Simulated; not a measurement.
# LuHg: a line through a two-coordinate scan

Program: an electronic-structure code. Level of theory: DFT PBE, scalar-relativistic, plane waves, PAW. These are calculated values, not measurements.

### 1 Starting point

The structure is cubic, space group Pm-3m (No. 221). Conventional cell: a = 3.654 Å, b = 3.654 Å, c = 3.654 Å, α = 90.00°, β = 90.00°, γ = 90.00°. Lu (site symmetry m-3m) has 8 Hg at 3.16 Å as nearest neighbours. Around Hg (site symmetry m-3m) lie 8 Lu at 3.16 Å.

Coordinates:

```xyz
2
Lattice="3.6536 0.0000 0.0000 0.0000 3.6536 0.0000 0.0000 0.0000 3.6536" Properties=species:S:1:pos:R:3 pbc="T T T"
Lu    0.0000    0.0000    0.0000
Hg    1.8268    1.8268    1.8268
```

It is the result of an earlier relaxation at this level (volume 24.38 Å³/atom; gap on the mesh: none (metal)).

### 2 What is varied

The energy is mapped over two normal modes frozen in (zone-centre modes of the cell shown).

The axes are (1) amplitude of mode 4 (80 cm⁻¹), largest displacement: 11 values from −0.196 Å; (2) amplitude of mode 5 (80 cm⁻¹), largest displacement: 11 values from −0.196 Å.

Nothing else is relaxed (the cell and all other modes fixed). Energies count from the relaxed high-symmetry cell. Points are written as (first, second).

The modes come from a phonon run on the reference cell, made beforehand.

The patterns, per unit of each coordinate (Å):

```
atom      x1     y1     z1     x2      y2     z2
 Lu1   1.000  0.000  0.000  0.000   1.000  0.000
 Hg2  -0.872  0.000  0.000  0.000  -0.872  0.000
```

### 3 Grid point (−0.157 Å, −0.157 Å)

Contents of input.yaml:

```yaml
crystal:
  lattice:
    - [3.6535583484, 0.0, 0.0]
    - [0.0, 3.6535583484, 0.0]
    - [0.0, 0.0, 3.6535583484]
  atoms:
    - { symbol: Lu, position: [-0.0429170647, -0.0429170647, 0.0] }
    - { symbol: Hg, position: [0.5374344895, 0.5374344895, 0.5] }
basis:
  ecutwfc: 420
kpoints:
  mp_grid: { grid: [12, 12, 12] }
hamiltonian:
  xc: pbe
scf:
  occupations: { method: gaussian, width: 0.15 }
output:
  forces: true
  stress: true
  eigenvalues: true
```

Command:

```
$ dft run input.yaml --threads 2 --pin off --max-ram 5120MiB --backend cpu --events-out ev --progress --plain --runs-dir out
```

Q: Estimate wall time and peak memory on 2 threads of AMD EPYC 9R45 (Zen 5), shared host.

About 6.7 s, with a peak of 0.69 GiB.
